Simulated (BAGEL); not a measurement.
# [C2CuO2]+ ([Cu(CO)2]+) at HF/6-31G(d) (density fitting with qzvpp-jkfit, spherical functions)

What is the energy change on altering one bond length of [C2CuO2]+ ([Cu(CO)2]+) at HF/6-31G* (density fitting with qzvpp-jkfit, spherical functions)? 

Program for the calculation: BAGEL 1.2.2.

12 further runs of the same task are left out: 10 that didn't finish, 2 set aside as unsound or not needed.

## 1. Starting point

[C2CuO2]+ has 5 atoms, charge +1, and is taken as a singlet. As SMILES, `[O+]#[C-]->[Cu+]<-[C-]#[O+]`. The shape comes from GFN2-xTB, which is rough for such elements, and wasn't checked as a minimum.

Bond lengths: Cu1–C2 1.931 Å, C2–O3 1.111 Å, Cu1–C4 1.929 Å, C4–O5 1.112 Å. Angles: Cu1–C2–O3 179.5°, C2–Cu1–C4 179.3°, Cu1–C4–O5 179.7°.

## 2. The energy at HF/6-31G(d) (density fitting with qzvpp-jkfit, spherical functions)

hf.json

```json
{ "bagel" : [

{
  "title" : "molecule",
  "basis" : "6-31gs.json",
  "df_basis" : "qzvpp-jkfit",
  "angstrom" : "true",
  "geometry" : [
    { "atom" : "Cu", "xyz" : [    0.003420,    0.013350,   -0.001180 ] },
    { "atom" : "C", "xyz" : [    0.005270,    0.010890,    1.930270 ] },
    { "atom" : "O", "xyz" : [   -0.002280,    0.010930,    3.041690 ] },
    { "atom" : "C", "xyz" : [   -0.000620,   -0.008360,   -1.929680 ] },
    { "atom" : "O", "xyz" : [   -0.005800,   -0.026810,   -3.041090 ] }
  ]
},
{
  "title" : "hf",
  "charge" : 1
},
{
  "title" : "print",
  "file" : "orbitals.molden",
  "orbitals" : "true"
}

]}
```

The basis set 6-31G* is read from a file made from the Basis Set Exchange's data (not shown).

Launch:

```bash
$ BAGEL_NUM_THREADS=1 BAGEL hf.json > hf.out
```

The log of the run:

```text
* using 1 threads per process

  ===============================================================
  ===============================================================

  *** Geometry ***

  { "atom" : "Cu", "xyz" : [      0.006463,      0.025228,     -0.002230 ] },
  { "atom" : "C", "xyz" : [      0.009959,      0.020579,      3.647682 ] },
  { "atom" : "O", "xyz" : [     -0.004309,      0.020655,      5.747961 ] },
  { "atom" : "C", "xyz" : [     -0.001172,     -0.015798,     -3.646567 ] },
  { "atom" : "O", "xyz" : [     -0.010960,     -0.050664,     -5.746827 ] },

  Number of auxiliary basis functions:      568

  Since a DF basis is specified, we compute 2- and 3-index integrals:
    o Being stored without compression. Storage requirement is 0.037 GB

  Number of basis functions:       90
  Number of electrons      :       57

    * METHOD: MOLECULE                             0.38

  *** RHF ***

  === Nuclear Repulsion ===
   242.5689493781

      * DIIS with orbital gradients will be used.

  === RHF iteration (6-31gs.json) ===
      0      -1863.34178799          0.03301163           0.12
      1      -1863.10357690          0.04312794           0.11
      2      -1863.89795586          0.00539994           0.12
      3      -1863.91096854          0.00177678           0.12
      4      -1863.91312201          0.00029383           0.11
      5      -1863.91333439          0.00010916           0.12
      6      -1863.91337786          0.00003792           0.11
      7      -1863.91338258          0.00001061           0.11
      8      -1863.91338273          0.00000776           0.11
      9      -1863.91338277          0.00000088           0.11
     10      -1863.91338277          0.00000047           0.12
     11      -1863.91338277          0.00000011           0.11
     12      -1863.91338277          0.00000003           0.11
     13      -1863.91338277          0.00000002           0.12
     14      -1863.91338277          0.00000001           0.12
    * SCF iteration converged.

    * Permanent dipole moment:
           (   -0.004478,    -0.011303,    -0.001454) a.u.

    * METHOD: HF                                   2.00

    * METHOD: PRINT                                0.02

  ===============================================================
```

Run time: 2.5 s. Hardware: 1 thread of Arm Neoverse V1, shared host; peak memory 0.15 GiB.

## 3. The distorted shape, same level

hf.json

```json
{ "bagel": [

{
  "title": "molecule",
  "basis": "6-31gs.json",
  "df_basis": "qzvpp-jkfit",
  "angstrom": true,
  "geometry": [
    { "atom": "Cu", "xyz": [       0.008268,       0.039402,       2.313042 ] },
    { "atom": "C", "xyz": [       0.010118,       0.036942,       4.244492 ] },
    { "atom": "O", "xyz": [       0.002568,       0.036982,       5.355912 ] },
    { "atom": "C", "xyz": [      -0.000620,      -0.008360,      -1.929680 ] },
    { "atom": "O", "xyz": [      -0.005800,      -0.026810,      -3.041090 ] }
  ]
},

{
  "title": "hf",
  "charge": 1
},

{
  "title": "print",
  "file": "orbitals.molden",
  "orbitals": true
}

]}
```

The basis set 6-31G* is read from a file made from the Basis Set Exchange's data (not shown).

Launch:

```bash
$ BAGEL_NUM_THREADS=1 BAGEL hf.json > hf.out
```

The log of the run:

```text
* using 1 threads per process

  ===============================================================
  ===============================================================

  *** Geometry ***

  { "atom" : "Cu", "xyz" : [      0.015624,      0.074459,      4.371016 ] },
  { "atom" : "C", "xyz" : [      0.019120,      0.069810,      8.020927 ] },
  { "atom" : "O", "xyz" : [      0.004853,      0.069886,     10.121207 ] },
  { "atom" : "C", "xyz" : [     -0.001172,     -0.015798,     -3.646567 ] },
  { "atom" : "O", "xyz" : [     -0.010960,     -0.050664,     -5.746827 ] },

  Number of auxiliary basis functions:      568

  Since a DF basis is specified, we compute 2- and 3-index integrals:
    o Being stored without compression. Storage requirement is 0.037 GB

  Number of basis functions:       90
  Number of electrons      :       57

    * METHOD: MOLECULE                             0.37

  *** RHF ***

  === Nuclear Repulsion ===
   192.4432073653

      * DIIS with orbital gradients will be used.

  === RHF iteration (6-31gs.json) ===
      0      -1863.30224386          0.03318978           0.13
      1      -1863.18444389          0.03982550           0.11
      2      -1863.86823232          0.00395784           0.12
      3      -1863.87515842          0.00204475           0.13
      4      -1863.87765147          0.00027371           0.12
      5      -1863.87777890          0.00009388           0.12
      6      -1863.87779053          0.00005630           0.13
      7      -1863.87779526          0.00001923           0.12
      8      -1863.87779618          0.00001380           0.12
      9      -1863.87779658          0.00000706           0.12
     10      -1863.87779681          0.00000246           0.12
     11      -1863.87779683          0.00000134           0.12
     12      -1863.87779683          0.00000062           0.12
     13      -1863.87779683          0.00000026           0.12
     14      -1863.87779683          0.00000015           0.12
     15      -1863.87779683          0.00000007           0.12
     16      -1863.87779683          0.00000003           0.12
     17      -1863.87779683          0.00000002           0.12
     18      -1863.87779683          0.00000002           0.13
     19      -1863.87779683          0.00000001           0.12
    * SCF iteration converged.

    * Permanent dipole moment:
           (   -0.007073,    -0.026723,    -1.273280) a.u.

    * METHOD: HF                                   2.73

    * METHOD: PRINT                                0.02

  ===============================================================
```

Run time: 3.3 s. Hardware: 1 thread of Arm Neoverse V1, shared host; peak memory 0.15 GiB.

## 4. Summary of results

Level: HF/6-31G* (density fitting with qzvpp-jkfit, spherical functions).

| quantity | value |
| --- | --- |
| first shape: total energy | -1863.91338 Eh |
| first shape: HOMO energy | -17.70 eV |
| first shape: LUMO energy | -4.03 eV |
| first shape: HOMO–LUMO gap | 13.67 eV |
| distorted shape: total energy | -1863.87780 Eh |
| distorted shape: HOMO energy | -18.11 eV |
| distorted shape: LUMO energy | -4.46 eV |
| distorted shape: HOMO–LUMO gap | 13.65 eV |
| energy change with the Cu1–C4 bond stretched from 1.929 to 4.243 Å | 0.968 eV |

What this shows: With the Cu1–C4 bond stretched from 1.929 to 4.243 Å the energy rises by 0.97 eV (22.3 kcal/mol). The first shape isn't relaxed at this level, so the change isn't measured from a minimum.
